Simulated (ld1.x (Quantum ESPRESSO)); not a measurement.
# Ti: related potentials compared

Aim: generate and test one potential in full, then change a few of its settings and see what happens to hardness, ghosts and transferability.

Program: ld1.x (Quantum ESPRESSO) 7.5. Reference atom: PBEsol, scalar-relativistic, spherical and spin-unpolarised. All values are calculated.

## Step 1: The atom and the settings

The settings as typed:

```json
{
 "element": "titanium (Ti, Z = 22)",
 "type": "ultrasoft",
 "frozen core": "[Ne]",
 "valence charge": "12",
 "reference configuration": "3s2 3p6 3d2 4s2 4p0",
 "partial waves": "3s (bound): rcut 1.35, rcutus 1.55 bohr; 4s (bound): rcut 1.35, rcutus 1.55 bohr; 3p (bound): rcut 1.50, rcutus 1.85 bohr; 4p (bound, empty): rcut 1.50, rcutus 1.85 bohr; 3d (bound): rcut 1.80, rcutus 2.40 bohr; 3d channel at 0.05 Ry: rcut 1.80, rcutus 2.40 bohr",
 "local potential": "all-electron potential smoothed inside 1.08 bohr (lloc = -1)",
 "core correction": "Bessel-smoothed model core, default radius (core density twice the valence density)",
 "augmentation charge": "PSQ, inside the norm-conserving radii"
}
```

The outer shells as boxes (Hund's rule for the drawing; the calculation is spin-unpolarised):

```
[Ne] core
3s [↑↓]
3p [↑↓][↑↓][↑↓]
3d [↑ ][↑ ][  ][  ][  ]
4s [↑↓]
4p [  ][  ][  ]
```

The nodes and maxima of the atom's own shells, from an earlier all-electron run, set the scale for the radii.

All-electron outer shells of the reference configuration (PBEsol, scalar-relativistic, ld1.x):

```csv
shell,level (eV),outermost node (bohr),outermost maximum (bohr)
2s,-536.23,0.09,0.27
2p,-443.92,–,0.22
3s,-62.45,0.40,0.87
3p,-38.77,0.37,0.90
4s,-4.48,1.24,2.92
3d,-4.27,–,0.98
4p,-1.45,1.39,3.80
```

## Step 2: The first potential

Contents of Ti.in:

```
 &input
   title='Ti', zed=22., rel=1, dft='PBESOL', iswitch=3,
   config='[Ar] 3d2 4s2 4p0',
   nld=3, rlderiv=2.60, eminld=-7.0, emaxld=5.0, deld=0.02
 /
 &inputp
   pseudotype=3, tm=.true., lloc=-1, rcloc=1.08,
   nlcc=.true., new_core_ps=.true.,
   which_augfun='PSQ', rmatch_augfun_nc=.true.,
   file_pseudopw='Ti.UPF', file_wfcaegen='ae.wfc', file_wfcncgen='nc.wfc', file_beta='beta', file_chi='chi', file_wfcusgen='us.wfc'
 /
6
3S  1  0   2.00   0.00  1.35  1.55  0.0
4S  2  0   2.00   0.00  1.35  1.55  0.0
3P  2  1   6.00   0.00  1.50  1.85  0.0
4P  3  1   0.00   0.00  1.50  1.85  0.0
3D  3  2   2.00   0.00  1.80  2.40  0.0
3D  3  2   0.00   0.05  1.80  2.40  0.0
 &test
   configts(1)='3s2 3p6 3d2 4s2 4p0'
 /
```

Run with:

```
$ ld1.x < Ti.in > Ti.out
```

Output in Ti.out (without the banner and most projector matrices):

```text
     Program LD1 v.7.5
     --------------------------- All-electron run ----------------------------

     Ti
     scalar relativistic calculation

     atomic number is 22.00
     dft =PBESOL   lsd =0 sic =0 latt =0  beta=0.20 tr2=1.0E-14
     Exchange-correlation= PBESOL
                           (   1   4  10   8   0   0   0)
     mesh =1177 r(mesh) = 100.37945 a.u. xmin = -7.00 dx = 0.01250
     1 Ry =  13.60569312 eV, c = 137.03599908

     n l     nl                  e(Ry)          e(Ha)          e(eV)
     1 0     1S 1( 2.00)      -357.4167      -178.7084     -4862.9022
     2 0     2S 1( 2.00)       -39.4122       -19.7061      -536.2307
     2 1     2P 1( 6.00)       -32.6277       -16.3138      -443.9218
     3 0     3S 1( 2.00)        -4.5900        -2.2950       -62.4508
     3 1     3P 1( 6.00)        -2.8499        -1.4250       -38.7750
     3 2     3D 1( 2.00)        -0.3142        -0.1571        -4.2753
     4 0     4S 1( 2.00)        -0.3291        -0.1645        -4.4770
     4 1     4P 1( 0.00)        -0.1065        -0.0533        -1.4490

     final scf error:  3.3E-15 reached in  26 iterations

     Etot =   -1705.199513 Ry,    -852.599756 Ha,  -23200.421283 eV

     Ekin =    1719.319360 Ry,     859.659680 Ha,   23392.531586 eV
     Encl =   -4056.060737 Ry,   -2028.030369 Ha,  -55185.517678 eV
     Eh   =     713.404990 Ry,     356.702495 Ha,    9706.369370 eV
     Exc  =     -81.863125 Ry,     -40.931563 Ha,   -1113.804561 eV

     normalization and overlap integrals

     s(1S/1S) =  1.000000  <r> =   0.0696  <r2> =    0.0065  r(max) =   0.0455
     s(2S/2S) =  1.000000  <r> =   0.3253  <r2> =    0.1251  r(max) =   0.2682
     s(2P/2P) =  1.000000  <r> =   0.2901  <r2> =    0.1038  r(max) =   0.2196
     s(3S/3S) =  1.000000  <r> =   1.0078  <r2> =    1.1724  r(max) =   0.8685
     s(3P/3P) =  1.000000  <r> =   1.0868  <r2> =    1.3935  r(max) =   0.9016
     s(3D/3D) =  1.000000  <r> =   1.6171  <r2> =    3.5694  r(max) =   0.9841
     s(4S/4S) =  1.000000  <r> =   3.5013  <r2> =   14.1310  r(max) =   2.9196
     s(4P/4P) =  1.000000  <r> =   4.8116  <r2> =   27.3258  r(max) =   3.7960

     ------------------------ End of All-electron run ------------------------

     --------------------- Generating US pseudopotential ---------------------

      Generating local potential from pseudized AE potential:
      Matching radius rcloc =   1.0800

      Local pseudo, rcloc= 1.088 Estimated cut-off energy=    20.70 Ry

      Computing core charge for nlcc:

       r > 0.52 : true rho core
      Core charge pseudized with two Bessel functions
      Integrated core pseudo-charge :   6.26
      Wfc-us  3S rcutus= 1.543  Estimated cut-off energy=    22.29 Ry
      Wfc-us  4S rcutus= 1.543  Estimated cut-off energy=    44.53 Ry
      Wfc-us  3P rcutus= 1.839  Estimated cut-off energy=    25.03 Ry
      Wfc-us  4P rcutus= 1.839  Estimated cut-off energy=    47.06 Ry
      Wfc-us  3D rcutus= 2.420  Estimated cut-off energy=    19.86 Ry
      Wfc-us  3D rcutus= 2.420  Estimated cut-off energy=    27.66 Ry

     Q pseudized with Bessel functions
     Expected ecutrho=     197.1008 due to l1=  0   l2=  2

     ------------------- End of pseudopotential generation -------------------

     [... the all-electron block is printed once more ...]


     Computing logarithmic derivative in   2.59277
     Computing logarithmic derivative in   2.59277
     Computing the partial wave expansion
     R is outside the sphere for l=    0 j= 0.00
     R is outside the sphere for l=    0 j= 0.00
     R is outside the sphere for l=    1 j= 0.00
     R is outside the sphere for l=    1 j= 0.00
     R is outside the sphere for l=    2 j= 0.00
     R is outside the sphere for l=    2 j= 0.00

     ---------------------- Testing the pseudopotential ----------------------

     Ti
     scalar relativistic calculation

     atomic number is 22.00   valence charge is 12.00
     dft =PBESOL   lsd =0 sic =0 latt =0  beta=0.20 tr2=1.0E-14
     mesh =1177 r(mesh) = 100.37945 xmin = -7.00 dx = 0.01250

     n l     nl             e AE (Ry)        e PS (Ry)    De AE-PS (Ry)
     1 0     3S   1( 2.00)       -4.59005       -4.59001       -0.00003
     2 1     3P   1( 6.00)       -2.84991       -2.84988       -0.00003
     3 2     3D   1( 2.00)       -0.31423       -0.31421       -0.00002
     2 0     4S   1( 2.00)       -0.32905       -0.32904       -0.00001
     3 1     4P   1( 0.00)       -0.10650       -0.10650       -0.00000

     eps = 2.1E-16  iter =  6

     Etot =   -1705.199513 Ry,    -852.599756 Ha,  -23200.421283 eV
     Etotps =  -140.420974 Ry,     -70.210487 Ha,   -1910.524678 eV

     Ekin =      28.034476 Ry,      14.017238 Ha,     381.428474 eV
     Encl =    -256.759477 Ry,    -128.379738 Ha,   -3493.390647 eV
     Ehrt =      93.047973 Ry,      46.523986 Ha,    1265.982165 eV
     Ecxc =     -39.532159 Ry,     -19.766080 Ha,    -537.862426 eV
     (Ecc =     -23.583425 Ry,     -11.791713 Ha,    -320.868850 eV)
     Epseu=      34.788213 Ry,      17.394107 Ha,     473.317756 eV

     ---------------------- End of pseudopotential test ----------------------
```

Wall time 1.6 s (1 thread, shared host). (Generation and the later configuration tests together.)

Partial waves on a coarse radial grid (AE all-electron, PS pseudo):

```csv
r (bohr),4p AE,4p PS,3s AE,3s PS
0.120,0.0947,-0.0240,-0.2212,0.3196
0.240,0.0874,-0.0897,-0.5725,0.6149
0.360,0.0004,-0.1804,-0.1869,0.8646
0.480,-0.0908,-0.2733,0.3572,1.0527
0.600,-0.1543,-0.3458,0.7801,1.1706
0.720,-0.1838,-0.3815,1.0218,1.2175
0.840,-0.1836,-0.3733,1.1079,1.1999
0.960,-0.1615,-0.3252,1.0875,1.1304
1.080,-0.1247,-0.2488,1.0042,1.0247
1.200,-0.0791,-0.1597,0.8907,0.9000
1.320,-0.0292,-0.0721,0.7680,0.7712
1.440,0.0221,0.0048,0.6489,0.6493
1.560,0.0727,0.0683,0.5398,0.5398
1.680,0.1212,0.1208,0.4439,0.4439
1.800,0.1670,0.1670,0.3618,0.3618
1.920,0.2096,0.2096,0.2927,0.2927
2.040,0.2488,0.2488,0.2355,0.2355
2.160,0.2846,0.2846,0.1886,0.1886
2.280,0.3171,0.3171,0.1505,0.1505
2.400,0.3462,0.3462,0.1197,0.1197
2.520,0.3722,0.3722,0.0950,0.0950
2.640,0.3952,0.3952,0.0752,0.0752
2.760,0.4152,0.4152,0.0595,0.0595
2.880,0.4324,0.4324,0.0469,0.0469
3.000,0.4469,0.4469,0.0370,0.0370
3.120,0.4590,0.4590,0.0291,0.0291
```

## Step 3: Transferability test

Contents of Ti.test.in:

```
 &input
   title='Ti', zed=22., rel=1, dft='PBESOL', iswitch=2,
   config='[Ar] 3d2 4s2 4p0'
 /
 &test
   file_pseudo='Ti.UPF', nconf=8,
   configts(1)='3s2 3p6 3d2 4s2 4p0',
   configts(2)='3s2 3p6 3d2 4s1 4p0',
   configts(3)='3s2 3p6 3d2 4s0 4p0',
   configts(4)='3s2 3p6 3d1 4s0 4p0',
   configts(5)='3s2 3p6 3d1 4s2 4p1',
   configts(6)='3s1 3p6 3d2 4s2 4p0',
   configts(7)='3s2 3p6 3d1 4s2 4p0',
   configts(8)='3s2 3p6 3d2 4s1.5 4p0'
 /
```

Run with:

```
$ ld1.x < Ti.test.in > Ti.test.out
```

Ti.test.out, the pseudopotential blocks, each with the warnings that came before it:

```text
     ---------------------- Testing the pseudopotential ----------------------

     Ti
     scalar relativistic calculation

     atomic number is 22.00   valence charge is 12.00
     dft =PBESOL   lsd =0 sic =0 latt =0  beta=0.20 tr2=1.0E-14
     mesh =1177 r(mesh) = 100.37945 xmin = -7.00 dx = 0.01250

     n l     nl             e AE (Ry)        e PS (Ry)    De AE-PS (Ry)
     1 0     3S   1( 2.00)       -4.59005       -4.59001       -0.00003
     2 1     3P   1( 6.00)       -2.84991       -2.84988       -0.00003
     3 2     3D   1( 2.00)       -0.31423       -0.31421       -0.00002
     2 0     4S   1( 2.00)       -0.32905       -0.32904       -0.00001
     3 1     4P   1( 0.00)       -0.10650       -0.10650       -0.00000

     eps = 1.9E-16  iter =  6

     Etot =   -1705.199513 Ry,    -852.599756 Ha,  -23200.421284 eV
     Etotps =  -140.420974 Ry,     -70.210487 Ha,   -1910.524678 eV

     Ekin =      28.034476 Ry,      14.017238 Ha,     381.428475 eV
     Encl =    -256.759477 Ry,    -128.379738 Ha,   -3493.390647 eV
     Ehrt =      93.047973 Ry,      46.523986 Ha,    1265.982165 eV
     Ecxc =     -39.532159 Ry,     -19.766080 Ha,    -537.862426 eV
     (Ecc =     -23.583425 Ry,     -11.791713 Ha,    -320.868850 eV)
     Epseu=      34.788213 Ry,      17.394107 Ha,     473.317756 eV

     ---------------------- End of pseudopotential test ----------------------

     ---------------------- Testing the pseudopotential ----------------------

     Ti
     scalar relativistic calculation

     atomic number is 22.00   valence charge is 12.00
     dft =PBESOL   lsd =0 sic =0 latt =0  beta=0.20 tr2=1.0E-14
     mesh =1177 r(mesh) = 100.37945 xmin = -7.00 dx = 0.01250

     n l     nl             e AE (Ry)        e PS (Ry)    De AE-PS (Ry)
     1 0     3S   1( 2.00)       -5.12616       -5.12698        0.00082
     2 1     3P   1( 6.00)       -3.38641       -3.38711        0.00070
     3 2     3D   1( 2.00)       -0.83681       -0.83752        0.00071
     2 0     4S   1( 1.00)       -0.76073       -0.76069       -0.00004
     3 1     4P   1( 0.00)       -0.48378       -0.48392        0.00014

     eps = 8.6E-16  iter =  9

     Etot =   -1704.658649 Ry,    -852.329325 Ha,  -23193.062458 eV
     Etotps =  -139.880101 Ry,     -69.940051 Ha,   -1903.165732 eV
     dEtot_ae =       0.540864 Ry
     dEtot_ps =       0.540873 Ry,   Delta E=      -0.000009 Ry

     Ekin =      27.210711 Ry,      13.605355 Ha,     370.220580 eV
     Encl =    -250.372220 Ry,    -125.186110 Ha,   -3406.487599 eV
     Ehrt =      86.958794 Ry,      43.479397 Ha,    1183.134661 eV
     Ecxc =     -39.226380 Ry,     -19.613190 Ha,    -533.702089 eV
     (Ecc =     -23.583425 Ry,     -11.791713 Ha,    -320.868850 eV)
     Epseu=      35.548995 Ry,      17.774497 Ha,     483.668714 eV

     ---------------------- End of pseudopotential test ----------------------

     ---------------------- Testing the pseudopotential ----------------------

     Ti
     scalar relativistic calculation

     atomic number is 22.00   valence charge is 12.00
     dft =PBESOL   lsd =0 sic =0 latt =0  beta=0.20 tr2=1.0E-14
     mesh =1177 r(mesh) = 100.37945 xmin = -7.00 dx = 0.01250

     n l     nl             e AE (Ry)        e PS (Ry)    De AE-PS (Ry)
     1 0     3S   1( 2.00)       -5.75687       -5.75834        0.00147
     2 1     3P   1( 6.00)       -4.01591       -4.01724        0.00133
     3 2     3D   1( 2.00)       -1.44228       -1.44388        0.00160
     2 0     4S   1( 0.00)       -1.22415       -1.22428        0.00013
     3 1     4P   1( 0.00)       -0.89555       -0.89667        0.00112

     eps = 9.5E-16  iter =  9

     Etot =   -1703.668568 Ry,    -851.834284 Ha,  -23179.591725 eV
     Etotps =  -138.889944 Ry,     -69.444972 Ha,   -1889.693962 eV
     dEtot_ae =       1.530944 Ry
     dEtot_ps =       1.531029 Ry,   Delta E=      -0.000085 Ry

     Ekin =      25.843102 Ry,      12.921551 Ha,     351.613321 eV
     Encl =    -242.860899 Ry,    -121.430449 Ha,   -3304.290860 eV
     Ehrt =      80.371831 Ry,      40.185915 Ha,    1093.514464 eV
     Ecxc =     -38.930980 Ry,     -19.465490 Ha,    -529.682969 eV
     (Ecc =     -23.583425 Ry,     -11.791713 Ha,    -320.868850 eV)
     Epseu=      36.687001 Ry,      18.343501 Ha,     499.152082 eV

     ---------------------- End of pseudopotential test ----------------------

     ---------------------- Testing the pseudopotential ----------------------

     Ti
     scalar relativistic calculation

     atomic number is 22.00   valence charge is 12.00
     dft =PBESOL   lsd =0 sic =0 latt =0  beta=0.20 tr2=1.0E-14
     mesh =1177 r(mesh) = 100.37945 xmin = -7.00 dx = 0.01250

     n l     nl             e AE (Ry)        e PS (Ry)    De AE-PS (Ry)
     1 0     3S   1( 2.00)       -6.97033       -6.94366       -0.02666  !
     2 1     3P   1( 6.00)       -5.20441       -5.18100       -0.02341  !
     3 2     3D   1( 1.00)       -2.54634       -2.52422       -0.02212  !
     2 0     4S   1( 0.00)       -1.92319       -1.92146       -0.00173
     3 1     4P   1( 0.00)       -1.51809       -1.52133        0.00324

     eps = 2.2E-15  iter = 13

     Etot =   -1701.691723 Ry,    -850.845862 Ha,  -23152.695376 eV
     Etotps =  -136.921252 Ry,     -68.460626 Ha,   -1862.908531 eV
     dEtot_ae =       3.507790 Ry
     dEtot_ps =       3.499722 Ry,   Delta E=       0.008067 Ry

     Ekin =      28.185775 Ry,      14.092887 Ha,     383.486999 eV
     Encl =    -227.820285 Ry,    -113.910143 Ha,   -3099.652889 eV
     Ehrt =      69.095366 Ry,      34.547683 Ha,     940.090345 eV
     Ecxc =     -37.926240 Ry,     -18.963120 Ha,    -516.012780 eV
     (Ecc =     -23.583425 Ry,     -11.791713 Ha,    -320.868850 eV)
     Epseu=      31.544133 Ry,      15.772067 Ha,     429.179794 eV

     ---------------------- End of pseudopotential test ----------------------

     ---------------------- Testing the pseudopotential ----------------------

     Ti
     scalar relativistic calculation

     atomic number is 22.00   valence charge is 12.00
     dft =PBESOL   lsd =0 sic =0 latt =0  beta=0.20 tr2=1.0E-14
     mesh =1177 r(mesh) = 100.37945 xmin = -7.00 dx = 0.01250

     n l     nl             e AE (Ry)        e PS (Ry)    De AE-PS (Ry)
     1 0     3S   1( 2.00)       -5.05498       -5.03893       -0.01605  !
     2 1     3P   1( 6.00)       -3.29633       -3.28257       -0.01376  !
     3 2     3D   1( 1.00)       -0.68590       -0.67295       -0.01295  !
     2 0     4S   1( 2.00)       -0.45729       -0.45740        0.00011
     3 1     4P   1( 1.00)       -0.18779       -0.18708       -0.00071

     eps = 1.9E-16  iter = 18

     Etot =   -1704.854319 Ry,    -852.427159 Ha,  -23195.724680 eV
     Etotps =  -140.081042 Ry,     -70.040521 Ha,   -1905.899666 eV
     dEtot_ae =       0.345194 Ry
     dEtot_ps =       0.339932 Ry,   Delta E=       0.005262 Ry

     Ekin =      32.362188 Ry,      16.181094 Ha,     440.310003 eV
     Encl =    -250.655389 Ry,    -125.327695 Ha,   -3410.340303 eV
     Ehrt =      88.576036 Ry,      44.288018 Ha,    1205.138367 eV
     Ecxc =     -38.985529 Ry,     -19.492765 Ha,    -530.425146 eV
     (Ecc =     -23.583425 Ry,     -11.791713 Ha,    -320.868850 eV)
     Epseu=      28.621652 Ry,      14.310826 Ha,     389.417413 eV

     ---------------------- End of pseudopotential test ----------------------

     Warning: n=3, l=2 expected 0 nodes, found 1
     ---------------------- Testing the pseudopotential ----------------------

     Ti
     scalar relativistic calculation

     atomic number is 22.00   valence charge is 12.00
     dft =PBESOL   lsd =0 sic =0 latt =0  beta=0.20 tr2=1.0E-14
     mesh =1177 r(mesh) = 100.37945 xmin = -7.00 dx = 0.01250

     n l     nl             e AE (Ry)        e PS (Ry)    De AE-PS (Ry)
     1 0     3S   1( 1.00)       -5.66498       -5.64430       -0.02068  !
     2 1     3P   1( 6.00)       -3.90002       -3.88145       -0.01857  !
     3 2     3D   1( 2.00)       -1.26170       -1.24465       -0.01706  !
     2 0     4S   1( 2.00)       -0.89349       -0.89289       -0.00060
     3 1     4P   1( 0.00)       -0.57546       -0.57365       -0.00181

     eps = 7.1E-15  iter = 13

     Etot =   -1700.093355 Ry,    -850.046677 Ha,  -23130.948468 eV
     Etotps =  -135.324019 Ry,     -67.662010 Ha,   -1841.177076 eV
     dEtot_ae =       5.106158 Ry
     dEtot_ps =       5.096955 Ry,   Delta E=       0.009203 Ry

     Ekin =      30.810295 Ry,      15.405147 Ha,     419.195419 eV
     Encl =    -242.824393 Ry,    -121.412197 Ha,   -3303.794174 eV
     Ehrt =      81.988465 Ry,      40.994233 Ha,    1115.509900 eV
     Ecxc =     -38.532478 Ry,     -19.266239 Ha,    -524.261078 eV
     (Ecc =     -23.583425 Ry,     -11.791713 Ha,    -320.868850 eV)
     Epseu=      33.234092 Ry,      16.617046 Ha,     452.172857 eV

     ---------------------- End of pseudopotential test ----------------------

     ---------------------- Testing the pseudopotential ----------------------

     Ti
     scalar relativistic calculation

     atomic number is 22.00   valence charge is 12.00
     dft =PBESOL   lsd =0 sic =0 latt =0  beta=0.20 tr2=1.0E-14
     mesh =1177 r(mesh) = 100.37945 xmin = -7.00 dx = 0.01250

     n l     nl             e AE (Ry)        e PS (Ry)    De AE-PS (Ry)
     1 0     3S   1( 2.00)       -5.54181       -5.52245       -0.01936  !
     2 1     3P   1( 6.00)       -3.78288       -3.76618       -0.01670  !
     3 2     3D   1( 1.00)       -1.16754       -1.15219       -0.01534  !
     2 0     4S   1( 2.00)       -0.87841       -0.87794       -0.00047
     3 1     4P   1( 0.00)       -0.56790       -0.56737       -0.00053

     eps = 3.9E-15  iter = 21

     Etot =   -1704.481950 Ry,    -852.240975 Ha,  -23190.658348 eV
     Etotps =  -139.709458 Ry,     -69.854729 Ha,   -1900.844009 eV
     dEtot_ae =       0.717563 Ry
     dEtot_ps =       0.711516 Ry,   Delta E=       0.006046 Ry

     Ekin =      30.809032 Ry,      15.404516 Ha,     419.178241 eV
     Encl =    -244.949577 Ry,    -122.474789 Ha,   -3332.708782 eV
     Ehrt =      83.095173 Ry,      41.547587 Ha,    1130.567426 eV
     Ecxc =     -38.709989 Ry,     -19.354995 Ha,    -526.676231 eV
     (Ecc =     -23.583425 Ry,     -11.791713 Ha,    -320.868850 eV)
     Epseu=      30.045903 Ry,      15.022952 Ha,     408.795337 eV

     ---------------------- End of pseudopotential test ----------------------

     ---------------------- Testing the pseudopotential ----------------------

     Ti
     scalar relativistic calculation

     atomic number is 22.00   valence charge is 12.00
     dft =PBESOL   lsd =0 sic =0 latt =0  beta=0.20 tr2=1.0E-14
     mesh =1177 r(mesh) = 100.37945 xmin = -7.00 dx = 0.01250

     n l     nl             e AE (Ry)        e PS (Ry)    De AE-PS (Ry)
     1 0     3S   1( 2.00)       -4.84496       -4.84536        0.00040
     2 1     3P   1( 6.00)       -3.10513       -3.10547        0.00034
     3 2     3D   1( 2.00)       -0.56371       -0.56402        0.00032
     2 0     4S   1( 1.50)       -0.53891       -0.53887       -0.00003
     3 1     4P   1( 0.00)       -0.28794       -0.28797        0.00002

     eps = 1.6E-16  iter =  9

     Etot =   -1704.983158 Ry,    -852.491579 Ha,  -23197.477625 eV
     Etotps =  -140.204613 Ry,     -70.102306 Ha,   -1907.580937 eV
     dEtot_ae =       0.216355 Ry
     dEtot_ps =       0.216361 Ry,   Delta E=      -0.000006 Ry

     Ekin =      27.683980 Ry,      13.841990 Ha,     376.659740 eV
     Encl =    -253.722846 Ry,    -126.861423 Ha,   -3452.075178 eV
     Ehrt =      90.088402 Ry,      45.044201 Ha,    1225.715156 eV
     Ecxc =     -39.382059 Ry,     -19.691030 Ha,    -535.820211 eV
     (Ecc =     -23.583425 Ry,     -11.791713 Ha,    -320.868850 eV)
     Epseu=      35.127909 Ry,      17.563955 Ha,     477.939556 eV

     ---------------------- End of pseudopotential test ----------------------
```

Energies count from the reference configuration 3s2 3p6 3d2 4s2 4p0; the error is all-electron less pseudo. A star marks tests that logged a warning.

```csv
valence configuration,charge,ΔE all-electron (eV),error AE − PS (meV)
3s2 3p6 3d2 4s1 4p0,+1,7.359,-0.1
3s2 3p6 3d2 4s0 4p0,+2,20.830,-1.2
3s2 3p6 3d1 4s0 4p0,+3,47.726,+110
3s2 3p6 3d1 4s2 4p1,0,4.697,+72
3s1 3p6 3d2 4s2 4p0 *,+1,69.473,+125
3s2 3p6 3d1 4s2 4p0,+1,9.763,+82
3s2 3p6 3d2 4s1.5 4p0,+0.5,2.944,-0.1
```

[end of part 1 of 2]
